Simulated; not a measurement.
# CsP2: one candidate structure, part 2 of 3

Where does CsP2 go from the start given, CrCl2 type (Pnnm, No. 58)?

DFT PBE, scalar-relativistic, plane waves, PAW. The steps go on from the part before.

## 3. Coarse relaxation (candidate A)

Input file input.yaml:

```yaml
crystal:
  lattice:
    - [6.4228021247, 0.0, 0.0]
    - [0.0, 7.1216339595, 0.0]
    - [0.0, 0.0, 3.7500391381]
  atoms:
    - { symbol: Cs, position: [0.0, 0.0, 0.0] }
    - { symbol: Cs, position: [0.5, 0.5, 0.5] }
    - { symbol: P, position: [0.278, 0.362, 0.0] }
    - { symbol: P, position: [0.722, 0.638, 0.0] }
    - { symbol: P, position: [0.778, 0.138, 0.5] }
    - { symbol: P, position: [0.222, 0.862, 0.5] }
basis:
  ecutwfc: 420
kpoints:
  mp_grid: { grid: [4, 4, 4] }
hamiltonian:
  xc: pbe
scf:
  occupations: { method: gaussian, width: 0.1 }
  lower_state_search: "off"
output:
  forces: true
  stress: true
  eigenvalues: true
relax:
  adjacent_minimum: "off"
  f_tol: 0.04
  max_steps: 70
  cell: { stress_tol: 0.4 }
```

Run with:

```sh
dft run input.yaml --threads 1 --pin off --max-ram 2560MiB --backend cpu --events-out ev --progress --plain --runs-dir out
```

Output:

```text
Warning: RAYON_NUM_THREADS=1 ignored (pool sized by the plan → 1); use --threads N
Engine: dft, aarch64-unknown-linux-gnu
Pseudopotentials: kind: paw
Pseudopotential: Cs, paw, valence charge 9, recommended cutoff 420 eV (normal), Cs.paw
Pseudopotential: P, paw, valence charge 5, recommended cutoff 420 eV (normal), P.paw
Functional definition: PBE
  parameter kappa = 0.804
  parameter beta = 0.06672455060314922
  exchange = pbe_x(kappa = kappa, mu = beta*pi^2/3)
  correlation = pbe_c(beta = beta)
Crystal: 6 atoms, lattice volume = 171.530 Å³
Basis set: ecut = 420 eV, 3375 PW (Γ), exchange–correlation on 90×96×54 points (8 copies of the dense FFT grid, shifted against one another)
Bands: 25, of which v1, the nominal top of the filled ones, is band 19 counted from 1 (18 counted from 0)
Symmetry: 8 space group operations
Space group: Pnnm (ITA 58), of the structure as read, at distance tolerance 5.6e-5 Å
k-points: 27 of 64
Non-local potential: Cs, projectors of the file, l = 0: 3, l = 1: 2, l = 2: 2, l = 3: 2
Non-local potential: P, projectors of the file, l = 0: 2, l = 1: 2, l = 2: 2
PAW form: soft (Blöchl's): semilocal exchange-correlation on the pseudo side does not see the compensation charge
PAW one-centre angular grid: Cs, 194 points (default); XC on 64 Gauss nodes
PAW one-centre angular grid: P, 110 points (default); XC on 64 Gauss nodes
Initial density: superposition of atomic densities (neutral atoms: chi_scale 0, normalization atom), corrected by the library's trained network
Initial wavefunctions: pseudopotential atomic-orbital guess
Functional: x = pbe(κ = 0.804, μ = 0.2195149727645171), c = pbe(β = 0.06672455060314922)
SCF iter   1: F=—  HF=-14349.796444 eV  |F-HF|=—  |Δ(HF+E_count)|=         —  Δρ=1.03e-2  dr2=1.37e-1  ethr=1.77e-3  ⟨swp⟩=9.4  Hψ=4421  notcnv=0
preconditioner: auto → LDOS  [metal: Δε(μ)=0.027 eV  Ē_g=7.448 eV  σ=0.100 eV  W_gap=0.15  n_scr=26 (ndim 8)  ℏωp=16.5 eV  f_vac=0.013  D(μ)=8.43/eV (n_scr^D=74)  β→1.0]
SCF iter   2: F=—  HF=-14349.800272 eV  |F-HF|=—  |Δ(HF+E_count)|=   3.83e-3  Δρ=3.13e-3  dr2=2.52e-2  ethr=3.60e-4  ⟨swp⟩=2.2  Hψ=1539  notcnv=0  defer=23
preconditioner: auto → Kerker (q_TF=auto, 2.122 Å⁻¹)  [metal: Δε(μ)=0.035 eV  Ē_g=7.449 eV  σ=0.100 eV  W_gap=0.19  n_scr=26 (ndim 8)  ℏωp=16.5 eV  f_vac=0.007  D(μ)=8.84/eV (n_scr^D=74)  β→0.5]
SCF iter   3: F=—  HF=-14349.793907 eV  |F-HF|=—  |Δ(HF+E_count)|=   6.36e-3  Δρ=9.62e-4  dr2=2.22e-3  ethr=6.64e-5  ⟨swp⟩=2.9  Hψ=1210  notcnv=0  defer=23
SCF iter   4: F=—  HF=-14349.794614 eV  |F-HF|=—  |Δ(HF+E_count)|=   7.07e-4  Δρ=2.71e-4  dr2=1.70e-4  ethr=5.84e-6  ⟨swp⟩=3.0  Hψ=1193  notcnv=0  defer=23
SCF iter   5: F=—  HF=-14349.794774 eV  |F-HF|=—  |Δ(HF+E_count)|=   1.60e-4  Δρ=6.55e-5  dr2=1.04e-5  ethr=4.47e-7  ⟨swp⟩=2.9  Hψ=1244  notcnv=0  defer=23
SCF iter   6: F=—  HF=-14349.794789 eV  |F-HF|=—  |Δ(HF+E_count)|=   1.47e-5  Δρ=1.25e-5  dr2=5.80e-7  ethr=2.74e-8  ⟨swp⟩=2.6  Hψ=1143  notcnv=0  defer=23
SCF iter   7: F=-14349.794789 eV  HF=-14349.794789 eV  |F-HF|=3.08e-8  |Δ(HF+E_count)|=   3.46e-7  Δρ=4.50e-6  dr2=8.53e-8  ethr=2.63e-10  ⟨swp⟩=11.8  Hψ=3810  notcnv=0
SCF 1 converged in 7 iterations: F = -14349.794789 eV  dr2 = 8.53e-8
relax step   1: F+E_penalty+E_count = -14349.79478937 eV  Δ(F+E_penalty+E_count) = +0.000e0 eV  max|allowed force component| = 1.971e0 eV/Å  Δτ_max = 0.0000 Å  P = +12.111 GPa  Ω = 171.530 Å³  (7 SCF iters, dr2 threshold 1.00e-7 eV, accepted)
Crystal: 6 atoms, lattice volume = 188.075 Å³
Basis set: ecut = 420 eV, 3663 PW (Γ), exchange–correlation on 90×96×54 points (8 copies of the dense FFT grid, shifted against one another)
Initial density: handed on by an earlier stage of this run
Initial wavefunctions: those handed on with the density
iter 1 solved again at ethr=1.12e-3 eV; its pass at ethr=3.10e-3 eV (dr2=4.26e-1 eV) is discarded
SCF iter   1: F=—  HF=-14351.863082 eV  |F-HF|=—  |Δ(HF+E_count)|=         —  Δρ=1.20e-2  dr2=4.29e-1  ethr=1.12e-3  ⟨swp⟩=1.0  Hψ=4667  notcnv=0
preconditioner: auto → Kerker (q_TF=auto, 2.090 Å⁻¹)  [metal: Δε(μ)=0.021 eV  Ē_g=6.903 eV  σ=0.100 eV  W_gap=0.12  n_scr=34 (ndim 8)  ℏωp=15.8 eV  f_vac=0.008  D(μ)=9.50/eV (n_scr^D=78)]
SCF iter   2: F=—  HF=-14351.776803 eV  |F-HF|=—  |Δ(HF+E_count)|=   8.63e-2  Δρ=6.71e-3  dr2=1.51e-1  ethr=1.12e-3  ⟨swp⟩=1.3  Hψ=695  notcnv=0
SCF iter   3: F=—  HF=-14351.738456 eV  |F-HF|=—  |Δ(HF+E_count)|=   3.83e-2  Δρ=1.27e-3  dr2=2.39e-3  ethr=3.97e-4  ⟨swp⟩=2.5  Hψ=1261  notcnv=0
SCF iter   4: F=—  HF=-14351.739385 eV  |F-HF|=—  |Δ(HF+E_count)|=   9.29e-4  Δρ=4.03e-4  dr2=6.15e-4  ethr=6.28e-6  ⟨swp⟩=2.4  Hψ=1334  notcnv=0
SCF iter   5: F=—  HF=-14351.739385 eV  |F-HF|=—  |Δ(HF+E_count)|=   5.85e-7  Δρ=9.73e-5  dr2=4.05e-5  ethr=1.62e-6  ⟨swp⟩=2.5  Hψ=1173  notcnv=0
SCF iter   6: F=—  HF=-14351.739408 eV  |F-HF|=—  |Δ(HF+E_count)|=   2.33e-5  Δρ=2.96e-5  dr2=4.54e-6  ethr=1.07e-7  ⟨swp⟩=2.7  Hψ=1269  notcnv=0
SCF iter   7: F=-14351.739412 eV  HF=-14351.739412 eV  |F-HF|=3.38e-7  |Δ(HF+E_count)|=   3.93e-6  Δρ=9.95e-6  dr2=5.22e-7  ethr=1.58e-9  ⟨swp⟩=10.0  Hψ=3677  notcnv=0
SCF 2 converged in 7 iterations: F = -14351.739412 eV  dr2 = 5.22e-7
relax step   2: F+E_penalty+E_count = -14351.73941237 eV  Δ(F+E_penalty+E_count) = -1.945e0 eV  max|allowed force component| = 9.816e-1 eV/Å  Δτ_max = 0.1564 Å  P = +5.399 GPa  Ω = 188.075 Å³  energy of the carried Pulay correction = -8.433e-4 eV  (7 SCF iters, dr2 threshold 6.00e-7 eV, accepted)
Crystal: 6 atoms, lattice volume = 199.289 Å³
Basis set: ecut = 420 eV, 3887 PW (Γ), exchange–correlation on 90×96×54 points (8 copies of the dense FFT grid, shifted against one another)
iter 1 solved again at ethr=4.85e-4 eV; its pass at ethr=3.10e-3 eV (dr2=1.84e-1 eV) is discarded
SCF iter   1: F=—  HF=-14352.871347 eV  |F-HF|=—  |Δ(HF+E_count)|=         —  Δρ=8.79e-3  dr2=1.89e-1  ethr=4.85e-4  ⟨swp⟩=1.6  Hψ=4650  notcnv=0
preconditioner: auto → Kerker (q_TF=auto, 2.070 Å⁻¹)  [metal: Δε(μ)=0.027 eV  Ē_g=6.617 eV  σ=0.100 eV  W_gap=0.15  n_scr=38 (ndim 8)  ℏωp=15.3 eV  f_vac=0.001  D(μ)=5.92/eV (n_scr^D=42)]
SCF iter   2: F=—  HF=-14352.841056 eV  |F-HF|=—  |Δ(HF+E_count)|=   3.03e-2  Δρ=4.79e-3  dr2=6.35e-2  ethr=4.85e-4  ⟨swp⟩=1.1  Hψ=679  notcnv=0
SCF iter   3: F=—  HF=-14352.829025 eV  |F-HF|=—  |Δ(HF+E_count)|=   1.20e-2  Δρ=7.72e-4  dr2=1.28e-3  ethr=1.67e-4  ⟨swp⟩=2.8  Hψ=1216  notcnv=0
SCF iter   4: F=—  HF=-14352.829628 eV  |F-HF|=—  |Δ(HF+E_count)|=   6.03e-4  Δρ=1.86e-4  dr2=1.20e-4  ethr=3.37e-6  ⟨swp⟩=2.6  Hψ=1344  notcnv=0
SCF iter   5: F=—  HF=-14352.829645 eV  |F-HF|=—  |Δ(HF+E_count)|=   1.67e-5  Δρ=5.18e-5  dr2=8.16e-6  ethr=3.16e-7  ⟨swp⟩=2.8  Hψ=1268  notcnv=0
SCF iter   6: F=-14352.829653 eV  HF=-14352.829653 eV  |F-HF|=4.49e-7  |Δ(HF+E_count)|=   8.25e-6  Δρ=1.21e-5  dr2=4.97e-7  ethr=1.58e-9  ⟨swp⟩=7.5  Hψ=4135  notcnv=0
SCF 3 converged in 6 iterations: F = -14352.829653 eV  dr2 = 4.97e-7
relax step   3: F+E_penalty+E_count = -14352.82965341 eV  Δ(F+E_penalty+E_count) = -1.090e0 eV  max|allowed force component| = 1.152e0 eV/Å  Δτ_max = 0.1946 Å  P = +2.561 GPa  Ω = 199.289 Å³  energy of the carried Pulay correction = -1.372e-3 eV  (6 SCF iters, dr2 threshold 6.00e-7 eV, accepted)
[... from here on, the SCF cycles and remarks between the steps are left out ...]
relax step   4: F+E_penalty+E_count = -14354.19998901 eV  Δ(F+E_penalty+E_count) = -1.370e0 eV  max|allowed force component| = 1.894e0 eV/Å  Δτ_max = 0.1949 Å  P = +1.224 GPa  Ω = 202.394 Å³  energy of the carried Pulay correction = -1.513e-3 eV  (6 SCF iters, dr2 threshold 6.00e-7 eV, accepted)
relax step   5: F+E_penalty+E_count = -14356.50453288 eV  Δ(F+E_penalty+E_count) = -2.305e0 eV  max|allowed force component| = 3.053e0 eV/Å  Δτ_max = 0.1955 Å  P = +0.349 GPa  Ω = 202.336 Å³  energy of the carried Pulay correction = -1.511e-3 eV  (6 SCF iters, dr2 threshold 6.00e-7 eV, accepted)
relax step   6: F+E_penalty+E_count = -14360.07428414 eV  Δ(F+E_penalty+E_count) = -3.570e0 eV  max|allowed force component| = 3.927e0 eV/Å  Δτ_max = 0.1959 Å  P = +0.105 GPa  Ω = 201.077 Å³  energy of the carried Pulay correction = -1.454e-3 eV  (7 SCF iters, dr2 threshold 6.00e-7 eV, accepted)
relax step   7: F+E_penalty+E_count = -14362.99265540 eV  Δ(F+E_penalty+E_count) = -2.918e0 eV  max|allowed force component| = 6.959e-1 eV/Å  Δτ_max = 0.1973 Å  P = +4.363 GPa  Ω = 200.070 Å³  energy of the carried Pulay correction = -1.408e-3 eV  (7 SCF iters, dr2 threshold 6.00e-7 eV, accepted)
relax step   8: F+E_penalty+E_count = -14363.32695157 eV  Δ(F+E_penalty+E_count) = -3.343e-1 eV  max|allowed force component| = 1.708e0 eV/Å  Δτ_max = 0.0848 Å  P = +4.940 GPa  Ω = 214.456 Å³  energy of the carried Pulay correction = -2.039e-3 eV  (6 SCF iters, dr2 threshold 6.00e-7 eV, accepted)
relax step   9: F+E_penalty+E_count = -14363.74172161 eV  Δ(F+E_penalty+E_count) = -4.148e-1 eV  max|allowed force component| = 4.804e-1 eV/Å  Δτ_max = 0.0640 Å  P = +1.842 GPa  Ω = 232.357 Å³  energy of the carried Pulay correction = -2.763e-3 eV  (7 SCF iters, dr2 threshold 6.00e-7 eV, accepted)
relax step  10: F+E_penalty+E_count = -14363.85760875 eV  Δ(F+E_penalty+E_count) = -1.159e-1 eV  max|allowed force component| = 3.551e-2 eV/Å  Δτ_max = 0.0801 Å  P = +0.471 GPa  Ω = 242.379 Å³  energy of the carried Pulay correction = -3.142e-3 eV  (6 SCF iters, dr2 threshold 6.00e-7 eV, accepted)
relax step  11: F+E_penalty+E_count = -14363.93045058 eV  Δ(F+E_penalty+E_count) = -7.284e-2 eV  max|allowed force component| = 2.937e-1 eV/Å  Δτ_max = 0.0790 Å  P = -0.408 GPa  Ω = 249.524 Å³  energy of the carried Pulay correction = -3.401e-3 eV  (6 SCF iters, dr2 threshold 6.00e-7 eV, accepted)
relax step  12: F+E_penalty+E_count = -14363.98680118 eV  Δ(F+E_penalty+E_count) = -5.635e-2 eV  max|allowed force component| = 5.744e-1 eV/Å  Δτ_max = 0.0814 Å  P = -1.359 GPa  Ω = 254.577 Å³  energy of the carried Pulay correction = -3.579e-3 eV  (6 SCF iters, dr2 threshold 6.00e-7 eV, accepted)
relax step  13: F+E_penalty+E_count = -14364.16140697 eV  Δ(F+E_penalty+E_count) = -1.746e-1 eV  max|allowed force component| = 4.516e-1 eV/Å  Δτ_max = 0.0811 Å  P = -1.262 GPa  Ω = 250.312 Å³  energy of the carried Pulay correction = -3.429e-3 eV  (6 SCF iters, dr2 threshold 6.00e-7 eV, accepted)
relax step  14: F+E_penalty+E_count = -14364.37132416 eV  Δ(F+E_penalty+E_count) = -2.099e-1 eV  max|allowed force component| = 3.747e-1 eV/Å  Δτ_max = 0.0952 Å  P = -1.046 GPa  Ω = 242.015 Å³  energy of the carried Pulay correction = -3.128e-3 eV  (6 SCF iters, dr2 threshold 6.00e-7 eV, accepted)
relax step  15: F+E_penalty+E_count = -14364.56777066 eV  Δ(F+E_penalty+E_count) = -1.964e-1 eV  max|allowed force component| = 2.402e-1 eV/Å  Δτ_max = 0.1256 Å  P = -0.470 GPa  Ω = 230.516 Å³  energy of the carried Pulay correction = -2.692e-3 eV  (6 SCF iters, dr2 threshold 6.00e-7 eV, accepted)
relax step  16: F+E_penalty+E_count = -14364.63052006 eV  Δ(F+E_penalty+E_count) = -6.275e-2 eV  max|allowed force component| = 2.622e-2 eV/Å  Δτ_max = 0.1402 Å  P = +0.009 GPa  Ω = 225.730 Å³  energy of the carried Pulay correction = -2.503e-3 eV  (6 SCF iters, dr2 threshold 6.00e-7 eV, accepted)
relax step  17: F+E_penalty+E_count = -14364.72541481 eV  Δ(F+E_penalty+E_count) = -9.489e-2 eV  max|allowed force component| = 3.376e-2 eV/Å  Δτ_max = 0.0000 Å  P = +0.464 GPa  Ω = 225.730 Å³  stress off target by 8.69e-1 GPa  SCF on the basis re-selected at this cell (its energy is not comparable with the rows above)  (6 SCF iters)
relax step  18: F+E_penalty+E_count = -14364.74043983 eV  Δ(F+E_penalty+E_count) = -1.503e-2 eV  max|allowed force component| = 1.033e-2 eV/Å  Δτ_max = 0.0065 Å  P = +0.347 GPa  Ω = 228.798 Å³  energy of the carried Pulay correction = -1.399e-4 eV  (6 SCF iters, dr2 threshold 6.00e-7 eV, accepted)
relax step  19: F+E_penalty+E_count = -14364.74994602 eV  Δ(F+E_penalty+E_count) = -9.506e-3 eV  max|allowed force component| = 1.331e-2 eV/Å  Δτ_max = 0.0040 Å  P = +0.232 GPa  Ω = 232.522 Å³  energy of the carried Pulay correction = -3.398e-4 eV  (6 SCF iters, dr2 threshold 6.00e-7 eV, accepted)
relax step  20: F+E_penalty+E_count = -14364.74208160 eV  Δ(F+E_penalty+E_count) = +7.864e-3 eV  max|allowed force component| = 5.742e-1 eV/Å  Δτ_max = 0.0194 Å  P = -0.441 GPa  Ω = 238.269 Å³  energy of the carried Pulay correction = -7.443e-4 eV  (8 SCF iters, rejected (line search))
relax step  21: F+E_penalty+E_count = -14364.75436856 eV  Δ(F+E_penalty+E_count) = -4.423e-3 eV  max|allowed force component| = 1.341e-1 eV/Å  Δτ_max = 0.0081 Å  P = +0.104 GPa  Ω = 237.981 Å³  energy of the carried Pulay correction = -7.185e-4 eV  (7 SCF iters, accepted)
relax step  22: F+E_penalty+E_count = -14364.75620553 eV  Δ(F+E_penalty+E_count) = -1.837e-3 eV  max|allowed force component| = 1.717e-2 eV/Å  Δτ_max = 0.0031 Å  P = -0.023 GPa  Ω = 238.982 Å³  energy of the carried Pulay correction = -8.018e-4 eV  (6 SCF iters, dr2 threshold 6.00e-7 eV, accepted)
Basis set: ecut = 420 eV, 4703 PW (Γ), exchange–correlation on 80×128×64 points (8 copies of the dense FFT grid, shifted against one another)
iter 1 solved again at ethr=2.23e-7 eV; its pass at ethr=3.10e-3 eV (dr2=8.46e-5 eV) is discarded
SCF iter   1: F=—  HF=-14364.757929 eV  |F-HF|=—  |Δ(HF+E_count)|=         —  Δρ=5.55e-5  dr2=7.26e-7  ethr=2.23e-7  ⟨swp⟩=4.4  Hψ=6526  notcnv=0
preconditioner: auto → Kerker (q_TF=auto, 2.008 Å⁻¹)  [metal: Δε(μ)=0.065 eV  Ē_g=8.595 eV  σ=0.100 eV  W_gap=0.35  n_scr=36 (ndim 8)  ℏωp=14.0 eV  f_vac=0.005  D(μ)=3.10/eV (n_scr^D=16)]
SCF iter   2: F=—  HF=-14364.757993 eV  |F-HF|=—  |Δ(HF+E_count)|=   6.44e-5  Δρ=2.96e-5  dr2=2.14e-7  ethr=1.91e-9  ⟨swp⟩=2.4  Hψ=1177  notcnv=0
iter 3 did not close the SCF: its close was put off for the readings that it lacked (scf_convergence_deferred on its scf_iter line)
SCF iter   3: F=-14364.757997 eV  HF=-14364.757997 eV  |F-HF|=3.31e-9  |Δ(HF+E_count)|=   3.68e-6  Δρ=9.71e-7  dr2=2.28e-9  ethr=5.64e-10  ⟨swp⟩=2.3  Hψ=1162  notcnv=0
iter 4 did not close the SCF: its close was put off for the readings that it lacked (scf_convergence_deferred on its scf_iter line)
SCF iter   4: F=-14364.757997 eV  HF=-14364.757997 eV  |F-HF|=5.33e-10  |Δ(HF+E_count)|=   2.41e-9  Δρ=3.30e-7  dr2=7.56e-10  ethr=6.00e-12  ⟨swp⟩=3.4  Hψ=1432  notcnv=0
iter 5 did not close the SCF: its close was put off for the readings that it lacked (scf_convergence_deferred on its scf_iter line)
SCF iter   5: F=-14364.757997 eV  HF=-14364.757997 eV  |F-HF|=8.37e-11  |Δ(HF+E_count)|=  5.98e-10  Δρ=1.63e-7  dr2=1.11e-10  ethr=1.99e-12  ⟨swp⟩=2.8  Hψ=1190  notcnv=0
SCF iter   6: F=-14364.757997 eV  HF=-14364.757997 eV  |F-HF|=7.28e-12  |Δ(HF+E_count)|=  1.07e-10  Δρ=2.82e-8  dr2=2.00e-12  ethr=1.00e-12  ⟨swp⟩=6.4  Hψ=3210  notcnv=0
SCF 23 converged in 6 iterations: F = -14364.757997 eV  dr2 = 2.00e-12
relax step  23: F+E_penalty+E_count = -14364.75799708 eV  Δ(F+E_penalty+E_count) = -1.792e-3 eV  max|allowed force component| = 1.720e-2 eV/Å  Δτ_max = 0.0000 Å  P = -0.014 GPa  Ω = 238.982 Å³  stress off target by 7.63e-2 GPa  SCF on the basis re-selected at this cell (its energy is not comparable with the rows above)  (6 SCF iters)
basis re-selected at this cell: Δ(F+E_penalty+E_count) = -1.792e-3 eV, ΔP = +0.009 GPa vs the last step (what re-selecting the basis moved, of the pressure what is left beyond the Pulay correction that the steps carried, after the strain that the cell walked since its last selection, with what the two solves' SCF thresholds leave and, on support functions, any second-order correction that the steps lacked; it is no measure of the basis error at this ecutwfc). The dense FFT grid was sized anew with the basis: this SCF ran on 40×64×32 points, the steps before it on 40×60×30, so part of this shift can come from that change (see relax.cell in the input reference). This SCF's stress stands 7.63e-2 GPa from its target on what of the cell is left free (relax.cell.stress_tol is 4.00e-1 GPa) and its largest allowed force component is 1.72e-2 eV/Å (relax.f_tol is 4.00e-2 eV/Å): within both
SCF converged after 6 iterations
Free energy (F): -14364.757997 eV
Harris-Foulkes:  -14364.757997 eV  (|F-HF|=7.28e-12)
Internal energy: -14364.742478 eV  (E = F + TS)
E sigma→0 (E₀):  -14364.750237 eV
Entropy (-TS):   -0.015519 eV (-2.587 meV/atom)
Fermi energy:    3.780822 eV
--- Per-component energies (eV) ---
  E_band       = -164.704964
  E_kinetic    = 557.559501
  E_local      = -972.130814  (includes V_loc(G=0)·N_el)
  E_nonlocal   = 197.112610
  E_hartree    = 306.398172
  E_xc         = -589.156100
  E_vxc        = -488.369811  (∫ρ·V_xc dr)
  E_paw        = -12410.913662  (= ΣΔE_a)
  E_vpaw       = -71.672788  (= ΣTr[D̂ρ^β])
  E_aug_tail   = 0.000010  (compensation charges beyond the density's cutoff)
  E_ewald      = -1453.612195
  E_smearing   = -0.015519  (= −TS)
  E_closure    = 0.000000  (closes the sum)
  Σ components = -14364.757997   (vs F -14364.757997, Δ=0.00e0)
--- Forces (eV/Å), atoms counted from 1 ---
  atom   1  Cs     0.00000000     0.00000000     0.00000000
  atom   2  Cs     0.00000000     0.00000000     0.00000000
  atom   3  P     -0.00117893     0.01720413     0.00000000
  atom   4  P      0.00117893    -0.01720413     0.00000000
  atom   5  P     -0.00117893    -0.01720413     0.00000000
  atom   6  P      0.00117893     0.01720413     0.00000000
  max |Σ_I F_I| component: 3.47e-18 eV/Å
--- Stress (GPa, compression-positive) ---
       -0.013126       0.000000       0.000000
        0.000000      -0.076335       0.000000
        0.000000       0.000000       0.047291
  P = ⅓ Tr σ = -0.0141 GPa (-0.141 kbar)
--- Band table (eV; the first three rows and the last of 27) ---
  k-point 0: bands = ["-18.1418", "-18.1355", "-8.6555", "-8.5920", "-5.5645", "-5.0665", "-5.0486", "-5.0073", "-4.9224", "-4.8932", "-3.5001", "-3.3248", "0.1102", "1.0043", "1.0176", "1.2785", "1.3487", "1.4928", "3.2918", "4.1933", "4.8181", "5.0854", "5.9331", "6.3093", "6.9246"]
  k-point 1: bands = ["-18.1306", "-18.1261", "-8.6474", "-8.6016", "-5.4524", "-5.0792", "-5.0210", "-5.0072", "-4.9972", "-4.9647", "-3.4736", "-3.3484", "0.1811", "0.7669", "0.8411", "0.9864", "1.0054", "1.0332", "3.5530", "3.8327", "4.4559", "4.7003", "6.9115", "7.2952", "8.1630"]
  k-point 2: bands = ["-18.1181", "-18.1181", "-8.6269", "-8.6269", "-5.2241", "-5.2241", "-5.0996", "-5.0996", "-4.9329", "-4.9329", "-3.4107", "-3.4107", "0.2628", "0.2628", "0.7095", "0.7095", "0.8268", "0.8268", "3.7487", "3.7487", "4.1869", "4.1869", "8.0816", "8.0816", "8.2820"]
  k-point 26: bands = ["-18.1164", "-18.1164", "-8.5866", "-8.5866", "-5.2899", "-5.2899", "-5.0505", "-5.0505", "-5.0241", "-5.0241", "-3.7133", "-3.7133", "0.8519", "0.8519", "1.0113", "1.0113", "1.0905", "1.0905", "3.6385", "3.6385", "3.8352", "3.8352", "7.1546", "7.1546", "7.9710"]
--- Relaxed structure (21 steps of the walk, 20 accepted, 2 SCFs on fresh bases) ---
  F+E_penalty+E_count = -14364.75799708 eV   max|allowed force component| = 1.720e-2 eV/Å   (the final SCF, on the basis selected at the relaxed cell)
  cell:  # Å, volume = 238.9816 Å³
    - [5.710371628524332, 0.0, 0.0]
    - [0.0, 9.036526561962784, 0.0]
    - [0.0, 0.0, 4.631253453989862]
  atoms:
    - { symbol: Cs, position: [1.811842104438899e-18, 5.408674344510828e-35, 0.0] }
    - { symbol: Cs, position: [0.5, 0.5, 0.5] }
    - { symbol: P, position: [0.00015191727792715143, 0.3905321328123736, 0.0] }
    - { symbol: P, position: [0.9998480827220728, 0.6094678671876267, 0.0] }
    - { symbol: P, position: [0.5001519172779272, 0.10946786718762659, 0.5] }
    - { symbol: P, position: [0.49984808272207293, 0.8905321328123735, 0.5] }
```

Run time: 3.8 min. Hardware: 1 thread of Arm Neoverse V2, shared host; peak memory 0.5 GiB.

The steps of the relaxation:

| step | energy from step 1 (eV/cell) | largest force component (eV/Å) | pressure (GPa) | volume (Å³) |
| --- | --- | --- | --- | --- |
| 1 | 0.0000 | 1.9708 | 12.11 | 171.53 |
| 2 | -1.9446 | 0.9816 | 5.40 | 188.08 |
| 3 | -3.0349 | 1.1519 | 2.56 | 199.29 |
| 4 | -4.4052 | 1.8939 | 1.22 | 202.39 |
| 5 | -6.7097 | 3.0527 | 0.35 | 202.34 |
| 6 | -10.2795 | 3.9270 | 0.11 | 201.08 |
| 7 | -13.1979 | 0.6959 | 4.36 | 200.07 |
| 8 | -13.5322 | 1.7084 | 4.94 | 214.46 |
| 9 | -13.9469 | 0.4804 | 1.84 | 232.36 |
| 10 | -14.0628 | 0.0355 | 0.47 | 242.38 |
| 11 | -14.1357 | 0.2937 | -0.41 | 249.52 |
| 12 | -14.1920 | 0.5744 | -1.36 | 254.58 |
| 13 | -14.3666 | 0.4516 | -1.26 | 250.31 |
| 14 | -14.5765 | 0.3747 | -1.05 | 242.02 |
| 15 | -14.7730 | 0.2402 | -0.47 | 230.52 |
| 16 | -14.8357 | 0.0262 | 0.01 | 225.73 |
| 17 | -14.9306 | 0.0338 | 0.46 | 225.73 |
| 18 | -14.9457 | 0.0103 | 0.35 | 228.80 |
| 19 | -14.9552 | 0.0133 | 0.23 | 232.52 |
| 20 | -14.9473 | 0.5742 | -0.44 | 238.27 |
| 21 | -14.9596 | 0.1341 | 0.10 | 237.98 |
| 22 | -14.9614 | 0.0172 | -0.02 | 238.98 |
| 23 | -14.9632 | 0.0172 | -0.01 | 238.98 |

Step 1 is the start. Steps 17, 23 each repeat the geometry before them on a plane-wave basis chosen anew, so the energy can jump there without any move. Step 20 was tried and not accepted.

|  | before | after | change |
| --- | --- | --- | --- |
| a (Å) | 6.423 | 5.710 | -11.1 % |
| b (Å) | 7.122 | 9.037 | +26.9 % |
| c (Å) | 3.750 | 4.631 | +23.5 % |
| volume (Å³/atom) | 28.59 | 39.83 | +39.3 % |
| shortest distance (Å) | 2.552 | 1.978 | -22.5 % |
| space group (0.01 Å) | Pnnm | Immm | changed |

The run keeps the 8 symmetry operations of the start, so it could not have lowered the symmetry.

[end of part 2 of 3]
